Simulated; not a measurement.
# Li2PdO3: the cost of one run

Program: an electronic-structure code. Level of theory: DFT PBE, scalar-relativistic, plane waves, PAW. These are calculated values, not measurements.

### Step 1. The starting structure

Symmetry: C2/m, No. 12, monoclinic system. Conventional cell: a = 5.104 Å, b = 8.833 Å, c = 5.059 Å, α = 90.00°, β = 109.63°, γ = 90.00°. Around Li (site symmetry 2/m) lie 6 O at 2.06 to 2.15 Å. Li (site symmetry 2) is surrounded by 6 O at 2.08 to 2.15 Å. Li (site symmetry 2/m) has 6 O at 2.09 to 2.10 Å in its first shell of neighbours. Pd (site symmetry 2) is surrounded by 6 O at 2.01 to 2.02 Å. O (site symmetry m) has 2 Pd at 2.02 Å and 4 Li at 2.06 to 2.12 Å in its first shell of neighbours. O (site symmetry 1) is surrounded by 2 Pd at 2.01 Å and 4 Li at 2.08 to 2.15 Å.

As a file:

```xyz
12
Lattice="2.5522 -4.4164 0.0000 2.5522 4.4164 0.0000 -1.6999 0.0000 4.7647" Properties=species:S:1:pos:R:3 pbc="T T T"
Li    1.7022    0.0000    2.3824
Li    1.7022   -2.9720    2.3824
Li    1.7022    2.9720    2.3824
Li    0.0000    0.0000    0.0000
Pd    2.5522   -1.4724    0.0000
Pd    2.5522    1.4724    0.0000
O     0.0703    0.0000    3.6325
O     0.8839   -1.5325    1.1207
O     0.8839    1.5325    1.1207
O     2.5206    1.5325    3.6440
O     2.5206   -1.5325    3.6440
O     3.3341    0.0000    1.1323
```

(A quick probe on a coarse mesh, which set the mesh and smearing, is not shown.)

### Step 3. Coarse relaxation

File input.yaml:

```yaml
crystal:
  lattice:
    - [2.5521662155, -4.41642584, 0.0]
    - [2.5521662155, 4.41642584, 0.0]
    - [-1.6998722091, 0.0, 4.7647312373]
  atoms:
    - { symbol: Li, position: [0.5, 0.5, 0.5] }
    - { symbol: Li, position: [0.83646799, 0.16353201, 0.5] }
    - { symbol: Li, position: [0.16353201, 0.83646799, 0.5] }
    - { symbol: Li, position: [0.0, 0.0, 0.0] }
    - { symbol: Pd, position: [0.66669632, 0.33330368, 0.0] }
    - { symbol: Pd, position: [0.33330368, 0.66669632, 0.0] }
    - { symbol: O, position: [0.2676634, 0.2676634, 0.76236266] }
    - { symbol: O, position: [0.42498871, 0.07799832, 0.23521106] }
    - { symbol: O, position: [0.07799832, 0.42498871, 0.23521106] }
    - { symbol: O, position: [0.57501129, 0.92200168, 0.76478894] }
    - { symbol: O, position: [0.92200168, 0.57501129, 0.76478894] }
    - { symbol: O, position: [0.7323366, 0.7323366, 0.23763734] }
basis:
  ecutwfc: 420
kpoints:
  mp_grid: { grid: [4, 4, 4] }
hamiltonian:
  xc: pbe
scf:
  occupations: { method: gaussian, width: 0.1 }
  lower_state_search: "off"
output:
  forces: true
  stress: true
  eigenvalues: true
relax:
  adjacent_minimum: "off"
  f_tol: 0.04
  max_steps: 70
  cell: { stress_tol: 0.4 }
```

The run is started by

```
$ dft run input.yaml --threads 1 --pin off --max-ram 2560MiB --backend cpu --events-out ev --progress --plain --runs-dir out
```

Q: Estimate wall time and peak memory on 1 thread of Arm Neoverse V2, shared host.

About 42 s, with a peak of 0.43 GiB.
